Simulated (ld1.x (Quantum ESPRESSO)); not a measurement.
# Pseudopotential generation for Au: PAW, PBE

Task: generate the file, and judge it by its errors in other configurations, its logarithmic derivatives, its ghosts and its cutoff.

Method: ld1.x (Quantum ESPRESSO) 7.5, PBE, scalar-relativistic.

## (1) Starting point

Typed settings, in words:

```json
{
 "element": "gold (Au, Z = 79)",
 "type": "PAW",
 "frozen core": "[Kr] 4d10 4f14",
 "valence charge": "19",
 "reference configuration": "5s2 5p6 5d9 6s2 6p0",
 "partial waves": "5s (bound): rcut 1.20, rcutus 1.45 bohr; 6s (bound): rcut 1.20, rcutus 1.45 bohr; 5p (bound): rcut 1.55, rcutus 1.70 bohr; 6p (bound, empty): rcut 1.55, rcutus 1.70 bohr; 5d (bound): rcut 1.25, rcutus 1.45 bohr; 5d channel at -0.3 Ry: rcut 1.25, rcutus 1.45 bohr",
 "local potential": "all-electron potential smoothed inside 1.25 bohr (lloc = -1)",
 "core correction": "Bessel-smoothed model core inside 0.70 bohr",
 "augmentation charge": "BESSEL, radius 1.25 bohr"
}
```

The nodes and maxima of the atom's own shells, from an earlier all-electron run, set the scale for the radii.

All-electron outer shells of the reference configuration (PBE, scalar-relativistic, ld1.x):

```
shell  level (eV)  outermost node (bohr)  outermost maximum (bohr)
   4d     -328.94                   0.20                      0.41
   5s     -111.29                   0.48                      0.84
   4f      -84.16                      –                      0.37
   5p      -62.53                   0.52                      0.96
   5d       -8.95                   0.56                      1.20
   6s       -6.66                   1.11                      2.27
   6p       -1.10                   1.31                      3.38
```

## (2) Generation

Contents of Au.in:

```
 &input
   title='Au', zed=79., rel=1, dft='PBE', iswitch=3,
   config='[Xe] 4f14 5d9 6s2 6p0',
   nld=3, rlderiv=1.85, eminld=-10.0, emaxld=5.0, deld=0.04
 /
 &inputp
   pseudotype=3, lpaw=.true., tm=.true., lloc=-1, rcloc=1.25,
   nlcc=.true., new_core_ps=.true., rcore=0.70,
   which_augfun='BESSEL', rmatch_augfun=1.25,
   file_pseudopw='Au.UPF', file_wfcaegen='ae.wfc', file_wfcncgen='nc.wfc', file_beta='beta', file_chi='chi', file_wfcusgen='us.wfc'
 /
6
5S  1  0   2.00   0.00  1.20  1.45  0.0
6S  2  0   2.00   0.00  1.20  1.45  0.0
5P  2  1   6.00   0.00  1.55  1.70  0.0
6P  3  1   0.00   0.00  1.55  1.70  0.0
5D  3  2   9.00   0.00  1.25  1.45  0.0
5D  3  2   0.00  -0.30  1.25  1.45  0.0
 &test
   configts(1)='5s2 5p6 5d9 6s2 6p0'
 /
```

The run is started by

```console
$ ld1.x < Au.in > Au.out
```

What the program wrote to Au.out (without the banner and most projector matrices):

```text
     Program LD1 v.7.5
     --------------------------- All-electron run ----------------------------

     Au
     scalar relativistic calculation

     atomic number is 79.00
     dft =PBE   lsd =0 sic =0 latt =0  beta=0.20 tr2=1.0E-14
     Exchange-correlation= PBE
                           (   1   4   3   4   0   0   0)
     mesh =1279 r(mesh) = 100.03820 a.u. xmin = -7.00 dx = 0.01250
     1 Ry =  13.60569312 eV, c = 137.03599908

     n l     nl                  e(Ry)          e(Ha)          e(eV)
     1 0     1S 1( 2.00)     -5938.0695     -2969.0348    -80791.5515
     2 0     2S 1( 2.00)     -1047.8722      -523.9361    -14257.0278
     2 1     2P 1( 6.00)      -905.7629      -452.8815    -12323.5321
     3 0     3S 1( 2.00)      -247.4950      -123.7475     -3367.3410
     3 1     3P 1( 6.00)      -206.2848      -103.1424     -2806.6471
     4 0     4S 1( 2.00)       -53.8935       -26.9468      -733.2591
     4 1     4P 1( 6.00)       -40.3838       -20.1919      -549.4500
     3 2     3D 1(10.00)      -162.3127       -81.1563     -2208.3764
     5 0     5S 1( 2.00)        -8.1797        -4.0899      -111.2911
     5 1     5P 1( 6.00)        -4.5960        -2.2980       -62.5313
     4 2     4D 1(10.00)       -24.1770       -12.0885      -328.9449
     4 3     4F 1(14.00)        -6.1859        -3.0929       -84.1629
     5 2     5D 1( 9.00)        -0.6578        -0.3289        -8.9492
     6 0     6S 1( 2.00)        -0.4897        -0.2448        -6.6627
     6 1     6P 1( 0.00)        -0.0811        -0.0406        -1.1035

     final scf error:  4.6E-15 reached in  30 iterations

     Etot =  -38023.626287 Ry,  -19011.813143 Ha, -517337.790678 eV

     Ekin =   42556.107002 Ry,   21278.053501 Ha,  579005.332375 eV
     Encl =  -94611.163168 Ry,  -47305.581584 Ha,-1287250.452071 eV
     Eh   =   14755.668692 Ry,    7377.834346 Ha,  200761.100046 eV
     Exc  =    -724.238812 Ry,    -362.119406 Ha,   -9853.771029 eV

     normalization and overlap integrals

     s(1S/1S) =  1.000000  <r> =   0.0169  <r2> =    0.0004  r(max) =   0.0104
     s(2S/2S) =  1.000000  <r> =   0.0711  <r2> =    0.0060  r(max) =   0.0604
     s(2P/2P) =  1.000000  <r> =   0.0642  <r2> =    0.0050  r(max) =   0.0501
     s(3S/3S) =  1.000000  <r> =   0.1838  <r2> =    0.0386  r(max) =   0.1704
     s(3P/3P) =  1.000000  <r> =   0.1851  <r2> =    0.0397  r(max) =   0.1683
     s(4S/4S) =  1.000000  <r> =   0.4070  <r2> =    0.1869  r(max) =   0.3841
     s(4P/4P) =  1.000000  <r> =   0.4335  <r2> =    0.2136  r(max) =   0.4038
     s(3D/3D) =  1.000000  <r> =   0.1677  <r2> =    0.0329  r(max) =   0.1378
     s(5S/5S) =  1.000000  <r> =   0.9256  <r2> =    0.9611  r(max) =   0.8441
     s(5P/5P) =  1.000000  <r> =   1.0690  <r2> =    1.2929  r(max) =   0.9565
     s(4D/4D) =  1.000000  <r> =   0.4584  <r2> =    0.2428  r(max) =   0.4088
     s(4F/4F) =  1.000000  <r> =   0.4985  <r2> =    0.3013  r(max) =   0.3746
     s(5D/5D) =  1.000000  <r> =   1.5639  <r2> =    2.9315  r(max) =   1.1979
     s(6S/6S) =  1.000000  <r> =   2.7591  <r2> =    8.7619  r(max) =   2.2661
     s(6P/6P) =  1.000000  <r> =   4.6018  <r2> =   25.5167  r(max) =   3.3806

     ------------------------ End of All-electron run ------------------------

     --------------------- Generating PAW atomic setup --------------------

      Generating local potential from pseudized AE potential:
      Matching radius rcloc =   1.2500

      Local pseudo, rcloc= 1.259 Estimated cut-off energy=    16.00 Ry

      Computing core charge for nlcc:

       r > 0.71 : true rho core
      Core charge pseudized with two Bessel functions
      Integrated core pseudo-charge :  34.53
      Wfc-us  5S rcutus= 1.463  Estimated cut-off energy=    25.92 Ry
      Wfc-us  6S rcutus= 1.463  Estimated cut-off energy=    51.77 Ry
      Wfc-us  5P rcutus= 1.700  Estimated cut-off energy=    29.82 Ry
      Wfc-us  6P rcutus= 1.700  Estimated cut-off energy=    54.87 Ry
      Wfc-us  5D rcutus= 1.463  Estimated cut-off energy=    53.12 Ry
      Wfc-us  5D rcutus= 1.463  Estimated cut-off energy=    53.98 Ry

     Required augmentation: BESSEL   radius:    1.250000
     Suggested rho cutoff for augmentation:  62.61 Ry

     Estimated PAW energy = -962.309465 Ryd

     The PAW screened D coefficients
    24.43432    10.68527     0.00000     0.00000     0.00000     0.00000
    10.68527     4.54303     0.00000     0.00000     0.00000     0.00000
     0.00000     0.00000     2.87599     2.24019     0.00000     0.00000
     0.00000     0.00000     2.24019     0.90222     0.00000     0.00000
     0.00000     0.00000     0.00000     0.00000     1.09128     0.77163
     0.00000     0.00000     0.00000     0.00000     0.77163     0.54599

     The PAW descreened D coefficients (US)
     5.09304     1.46393     0.00000     0.00000     0.00000     0.00000
     1.46393     0.17964     0.00000     0.00000     0.00000     0.00000
     0.00000     0.00000     4.34184    -0.80868     0.00000     0.00000
     0.00000     0.00000    -0.80868    -0.93245     0.00000     0.00000
     0.00000     0.00000     0.00000     0.00000     0.33241     0.25235
     0.00000     0.00000     0.00000     0.00000     0.25235     0.19095

     ------------------- End of pseudopotential generation -------------------

     [... the all-electron block is printed once more ...]


     Computing logarithmic derivative in   1.84379
     Computing logarithmic derivative in   1.84379
     Computing the partial wave expansion
     R is outside the sphere for l=    0 j= 0.00
     R is outside the sphere for l=    0 j= 0.00
     R is outside the sphere for l=    1 j= 0.00
     R is outside the sphere for l=    1 j= 0.00
     R is outside the sphere for l=    2 j= 0.00
     R is outside the sphere for l=    2 j= 0.00

     ---------------------- Testing the pseudopotential ----------------------

     Au
     scalar relativistic calculation

     atomic number is 79.00   valence charge is 19.00
     dft = SLA  PW   PBX  PBC   lsd =0 sic =0 latt =0  beta=0.20 tr2=1.0E-14
     mesh =1279 r(mesh) = 100.03820 xmin = -7.00 dx = 0.01250

     n l     nl             e AE (Ry)        e PS (Ry)    De AE-PS (Ry)
     1 0     5S   1( 2.00)       -8.17975       -8.17945       -0.00029
     2 1     5P   1( 6.00)       -4.59597       -4.59580       -0.00017
     3 2     5D   1( 9.00)       -0.65775       -0.65772       -0.00004
     2 0     6S   1( 2.00)       -0.48970       -0.48965       -0.00005
     3 1     6P   1( 0.00)       -0.08110       -0.08111        0.00001

     eps = 6.8E-16  iter =  8

     Etot =  -38023.626287 Ry,  -19011.813143 Ha, -517337.790678 eV
     Etotps =  -962.309566 Ry,    -481.154783 Ha,  -13092.888642 eV

     Ekin =     460.457659 Ry,     230.228830 Ha,    6264.845608 eV
     Encl =    -928.832829 Ry,    -464.416414 Ha,  -12637.414432 eV
     Ehrt =     230.306332 Ry,     115.153166 Ha,    3133.477275 eV
     Ecxc =    -724.240728 Ry,    -362.120364 Ha,   -9853.797093 eV
     (Ecc =    -165.375378 Ry,     -82.687689 Ha,   -2250.046645 eV)

     ---------------------- End of pseudopotential test ----------------------
```

It took 4.1 s on 1 thread of Neoverse-V1, shared host. This counts the later configuration tests of the new file too.

Partial waves on a coarse radial grid (AE all-electron, PS pseudo):

```tsv
r (bohr)	5s AE	5s PS	6p AE	6p PS
0.085	0.0781	0.3153	0.0265	0.0149
0.170	0.3363	0.6155	0.0551	0.0574
0.255	-0.4416	0.8866	-0.0645	0.1211
0.340	-0.6862	1.1169	-0.1141	0.1966
0.425	-0.3425	1.2974	-0.0739	0.2730
0.510	0.2039	1.4225	0.0066	0.3395
0.595	0.6927	1.4909	0.0866	0.3871
0.680	1.0266	1.5043	0.1459	0.4098
0.765	1.2015	1.4684	0.1789	0.4055
0.850	1.2492	1.3910	0.1870	0.3757
0.935	1.2091	1.2824	0.1748	0.3249
1.020	1.1156	1.1533	0.1477	0.2597
1.105	0.9952	1.0143	0.1105	0.1873
1.190	0.8661	0.8751	0.0671	0.1144
1.275	0.7398	0.7431	0.0206	0.0457
1.360	0.6230	0.6236	-0.0267	-0.0159
1.445	0.5187	0.5187	-0.0732	-0.0699
1.530	0.4282	0.4282	-0.1178	-0.1174
1.615	0.3508	0.3508	-0.1601	-0.1601
1.700	0.2858	0.2858	-0.1995	-0.1995
1.785	0.2317	0.2317	-0.2359	-0.2359
1.870	0.1872	0.1872	-0.2691	-0.2691
1.955	0.1507	0.1507	-0.2994	-0.2994
2.040	0.1210	0.1210	-0.3268	-0.3268
2.125	0.0968	0.0968	-0.3513	-0.3513
2.210	0.0774	0.0774	-0.3733	-0.3733
```

## (3) Configuration tests

Contents of Au.test.in:

```
 &input
   title='Au', zed=79., rel=1, dft='PBE', iswitch=2,
   config='[Xe] 4f14 5d9 6s2 6p0'
 /
 &test
   file_pseudo='Au.UPF', nconf=8,
   configts(1)='5s2 5p6 5d9 6s2 6p0',
   configts(2)='5s2 5p6 5d10 6s1 6p0',
   configts(3)='5s2 5p6 5d10 6s0 6p0',
   configts(4)='5s2 5p6 5d9 6s0 6p0',
   configts(5)='5s2 5p6 5d10 6s0 6p1',
   configts(6)='5s2 5p6 5d8 6s0 6p0',
   configts(7)='5s2 5p6 5d7 6s0 6p0',
   configts(8)='5s2 5p6 5d9 6s1 6p1'
 /
```

The run is started by

```console
$ ld1.x < Au.test.in > Au.test.out
```

Au.test.out, the pseudopotential blocks:

```text
     ---------------------- Testing the pseudopotential ----------------------

     Au
     scalar relativistic calculation

     atomic number is 79.00   valence charge is 19.00
     dft =SLA  PW   PBX  PBC   lsd =0 sic =0 latt =0  beta=0.20 tr2=1.0E-14
     mesh =1279 r(mesh) = 100.03820 xmin = -7.00 dx = 0.01250

     n l     nl             e AE (Ry)        e PS (Ry)    De AE-PS (Ry)
     1 0     5S   1( 2.00)       -8.17975       -8.17945       -0.00029
     2 1     5P   1( 6.00)       -4.59597       -4.59580       -0.00017
     3 2     5D   1( 9.00)       -0.65775       -0.65772       -0.00004
     2 0     6S   1( 2.00)       -0.48970       -0.48965       -0.00005
     3 1     6P   1( 0.00)       -0.08110       -0.08111        0.00001

     eps = 7.1E-16  iter =  8

     Etot =  -38023.626286 Ry,  -19011.813143 Ha, -517337.790677 eV
     Etotps =  -962.309566 Ry,    -481.154783 Ha,  -13092.888642 eV

     Ekin =     460.457659 Ry,     230.228830 Ha,    6264.845608 eV
     Encl =    -928.832829 Ry,    -464.416414 Ha,  -12637.414432 eV
     Ehrt =     230.306332 Ry,     115.153166 Ha,    3133.477275 eV
     Ecxc =    -724.240728 Ry,    -362.120364 Ha,   -9853.797093 eV
     (Ecc =    -165.375378 Ry,     -82.687689 Ha,   -2250.046645 eV)

     ---------------------- End of pseudopotential test ----------------------

     ---------------------- Testing the pseudopotential ----------------------

     Au
     [...]
     n l     nl             e AE (Ry)        e PS (Ry)    De AE-PS (Ry)
     1 0     5S   1( 2.00)       -7.96492       -7.96444       -0.00049
     2 1     5P   1( 6.00)       -4.39388       -4.39352       -0.00036
     3 2     5D   1(10.00)       -0.50544       -0.50540       -0.00004
     2 0     6S   1( 1.00)       -0.42349       -0.42352        0.00003
     3 1     6P   1( 0.00)       -0.05661       -0.05662        0.00002

     eps = 1.2E-15  iter = 17

     Etot =  -38023.750736 Ry,  -19011.875368 Ha, -517339.483893 eV
     Etotps =  -962.433695 Ry,    -481.216847 Ha,  -13094.577502 eV
     dEtot_ae =      -0.124449 Ry
     dEtot_ps =      -0.124129 Ry,   Delta E=      -0.000320 Ry

     [...]
     ---------------------- End of pseudopotential test ----------------------

     ---------------------- Testing the pseudopotential ----------------------

     Au
     [...]
     n l     nl             e AE (Ry)        e PS (Ry)    De AE-PS (Ry)
     1 0     5S   1( 2.00)       -8.59035       -8.58959       -0.00076
     2 1     5P   1( 6.00)       -5.02315       -5.02264       -0.00051
     3 2     5D   1(10.00)       -1.12658       -1.12655       -0.00003
     2 0     6S   1( 0.00)       -0.97100       -0.97111        0.00010
     3 1     6P   1( 0.00)       -0.49333       -0.49339        0.00006

     eps = 9.5E-15  iter = 17

     Etot =  -38023.059216 Ry,  -19011.529608 Ha, -517330.075284 eV
     Etotps =  -961.741841 Ry,    -480.870920 Ha,  -13085.164351 eV
     dEtot_ae =       0.567071 Ry
     dEtot_ps =       0.567725 Ry,   Delta E=      -0.000654 Ry

     [...]
     ---------------------- End of pseudopotential test ----------------------

     ---------------------- Testing the pseudopotential ----------------------

     Au
     [...]
     n l     nl             e AE (Ry)        e PS (Ry)    De AE-PS (Ry)
     1 0     5S   1( 2.00)       -9.55530       -9.55434       -0.00095
     2 1     5P   1( 6.00)       -5.97514       -5.97456       -0.00058
     3 2     5D   1( 9.00)       -2.00902       -2.00886       -0.00016
     2 0     6S   1( 0.00)       -1.67262       -1.67265        0.00003
     3 1     6P   1( 0.00)       -1.07406       -1.07409        0.00003

     eps = 2.8E-15  iter = 15

     Etot =  -38021.500442 Ry,  -19010.750221 Ha, -517308.867094 eV
     Etotps =  -960.182951 Ry,    -480.091475 Ha,  -13063.954567 eV
     dEtot_ae =       2.125844 Ry
     dEtot_ps =       2.126615 Ry,   Delta E=      -0.000771 Ry

     [...]
     ---------------------- End of pseudopotential test ----------------------

     ---------------------- Testing the pseudopotential ----------------------

     Au
     [...]
     n l     nl             e AE (Ry)        e PS (Ry)    De AE-PS (Ry)
     1 0     5S   1( 2.00)       -8.12620       -8.12526       -0.00094
     2 1     5P   1( 6.00)       -4.55722       -4.55665       -0.00057
     3 2     5D   1(10.00)       -0.66180       -0.66176       -0.00005
     2 0     6S   1( 0.00)       -0.53951       -0.53955        0.00004
     3 1     6P   1( 1.00)       -0.13377       -0.13381        0.00003

     eps = 1.4E-15  iter = 15

     Etot =  -38023.364987 Ry,  -19011.682494 Ha, -517334.235523 eV
     Etotps =  -962.047802 Ry,    -481.023901 Ha,  -13089.327170 eV
     dEtot_ae =       0.261299 Ry
     dEtot_ps =       0.261763 Ry,   Delta E=      -0.000464 Ry

     [...]
     ---------------------- End of pseudopotential test ----------------------

     ---------------------- Testing the pseudopotential ----------------------

     Au
     [...]
     n l     nl             e AE (Ry)        e PS (Ry)    De AE-PS (Ry)
     1 0     5S   1( 2.00)      -10.63193      -10.63104       -0.00089
     2 1     5P   1( 6.00)       -7.03233       -7.03195       -0.00038
     3 2     5D   1( 8.00)       -2.98610       -2.98591       -0.00019
     2 0     6S   1( 0.00)       -2.44533       -2.44508       -0.00025
     3 1     6P   1( 0.00)       -1.73688       -1.73705        0.00017

     eps = 8.5E-15  iter = 14

     Etot =  -38019.010518 Ry,  -19009.505259 Ha, -517274.989951 eV
     Etotps =  -957.692655 Ry,    -478.846327 Ha,  -13030.072364 eV
     dEtot_ae =       4.615768 Ry
     dEtot_ps =       4.616911 Ry,   Delta E=      -0.001143 Ry

     [...]
     ---------------------- End of pseudopotential test ----------------------

     ---------------------- Testing the pseudopotential ----------------------

     Au
     [...]
     n l     nl             e AE (Ry)        e PS (Ry)    De AE-PS (Ry)
     1 0     5S   1( 2.00)      -11.79971      -11.79931       -0.00040
     2 1     5P   1( 6.00)       -8.17462       -8.17496        0.00035
     3 2     5D   1( 7.00)       -4.04126       -4.04131        0.00005
     2 0     6S   1( 0.00)       -3.27766       -3.27671       -0.00095
     3 1     6P   1( 0.00)       -2.46625       -2.46703        0.00078

     eps = 1.9E-15  iter = 15

     Etot =  -38015.503773 Ry,  -19007.751887 Ha, -517227.278257 eV
     Etotps =  -954.185054 Ry,    -477.092527 Ha,  -12982.349022 eV
     dEtot_ae =       8.122513 Ry
     dEtot_ps =       8.124512 Ry,   Delta E=      -0.001999 Ry

     [...]
     ---------------------- End of pseudopotential test ----------------------

     ---------------------- Testing the pseudopotential ----------------------

     Au
     [...]
     n l     nl             e AE (Ry)        e PS (Ry)    De AE-PS (Ry)
     1 0     5S   1( 2.00)       -8.33706       -8.33638       -0.00068
     2 1     5P   1( 6.00)       -4.75440       -4.75400       -0.00040
     3 2     5D   1( 9.00)       -0.80785       -0.80774       -0.00011
     2 0     6S   1( 1.00)       -0.59863       -0.59861       -0.00002
     3 1     6P   1( 1.00)       -0.15364       -0.15365        0.00001

     eps = 3.6E-15  iter = 11

     Etot =  -38023.199732 Ry,  -19011.599866 Ha, -517331.987110 eV
     Etotps =  -961.882910 Ry,    -480.941455 Ha,  -13087.083690 eV
     dEtot_ae =       0.426554 Ry
     dEtot_ps =       0.426656 Ry,   Delta E=      -0.000102 Ry

     [...]
     ---------------------- End of pseudopotential test ----------------------
```

The tests as a table, with energies relative to 5s2 5p6 5d9 6s2 6p0. The frozen-core shift comes from a second all-electron run, not shown, with the core orbitals held at their reference shape; it is that run's ΔE less the relaxed one.

| valence configuration | charge | ΔE all-electron (eV) | error AE − PS (meV) | frozen-core shift (meV) |
| --- | --- | --- | --- | --- |
| 5s2 5p6 5d10 6s1 6p0 | 0 | -1.693 | -4.4 | +7.3 |
| 5s2 5p6 5d10 6s0 6p0 | +1 | 7.715 | -8.9 | +12 |
| 5s2 5p6 5d9 6s0 6p0 | +2 | 28.924 | -10 | +10 |
| 5s2 5p6 5d10 6s0 6p1 | 0 | 3.555 | -6.3 | +9.5 |
| 5s2 5p6 5d8 6s0 6p0 | +3 | 62.801 | -16 | +14 |
| 5s2 5p6 5d7 6s0 6p0 | +4 | 110.512 | -27 | +33 |
| 5s2 5p6 5d9 6s1 6p1 | 0 | 5.804 | -1.4 | +1.8 |

## (4) Logarithmic derivatives

Taken from the files of the generation run. The phase is arctan(r·u′/u) with u = r·R, unwrapped, with energies in Ry. A pole is an energy at which the radial function vanishes at the test radius. The pseudo phase is shifted by a multiple of π to meet the all-electron one at the reference energy. Levels narrower than the energy grid can be missing from the poles. Left out: s, p, where the overlap operator is not positive , so their phases aren't trusted. The last column is the largest difference on the grid between −1 and +1 Ry.

| channel | radius (bohr) | reference (Ry) | poles AE | poles PS | window around the reference with phases within 0.05 rad (Ry) | largest difference near zero (rad) |
| --- | --- | --- | --- | --- | --- | --- |
| d | 1.84 | -0.66 | 1.11 | 1.10 | the whole range | 0.000 |

Phases (rad) along the scan:

```tsv
E (Ry)	d AE	d PS
-10.00	1.392	1.392
-9.52	1.387	1.387
-9.04	1.381	1.381
-8.56	1.375	1.375
-8.08	1.369	1.368
-7.60	1.361	1.361
-7.12	1.352	1.352
-6.64	1.343	1.343
-6.16	1.332	1.331
-5.68	1.319	1.318
-5.20	1.303	1.303
-4.72	1.284	1.284
-4.24	1.260	1.259
-3.76	1.228	1.228
-3.28	1.185	1.184
-2.80	1.120	1.120
-2.32	1.013	1.013
-1.84	0.805	0.804
-1.36	0.307	0.306
-0.88	-0.594	-0.594
-0.40	-1.143	-1.143
0.08	-1.372	-1.372
0.56	-1.489	-1.490
1.04	-1.563	-1.563
1.52	-1.615	-1.616
2.00	-1.657	-1.658
2.48	-1.694	-1.695
2.96	-1.728	-1.730
3.44	-1.764	-1.766
3.92	-1.802	-1.805
4.40	-1.845	-1.851
4.88	-1.899	-1.907
```

## (5) Cutoff and ghost test in a Bessel basis

This step uses the generator's waves and projectors in a separate script. Basis: spherical Bessel functions vanishing at 20 bohr, q² up to the cutoff; potential fixed at the reference.

No cutoffs are read. The overlap operator is not positive in s, p (lowest eigenvalue -8.135), so the test is not defined there. The ghost test is not conclusive.

## (6) Summary of results

| quantity | value |
| --- | --- |
| cutoffs | not determined |
| bound ghosts | not determined |
| largest test error (AE − PS) | -27 meV, for 5s2 5p6 5d7 6s0 6p0 |
| largest phase difference near zero energy, channels read | 0.000 rad |
| lowest eigenvalue of the overlap (Bessel basis) | -8.135 (s) |

The overlap operator is not positive definite in s, p, so a plane-wave run would break down once the basis is large enough. By total energies transferability is fair: the largest error is 27 meV on 110.5 eV, for 5s2 5p6 5d7 6s0 6p0. That test lies far up in energy; among those under 40 eV, nearer to bonding, the largest error is 10 meV. Freezing the core accounts for most of it. No cutoffs are read. Ghosts could not be judged. Near zero energy the phases of the channels with partial waves that could be evaluated agree within 0.001 rad. 
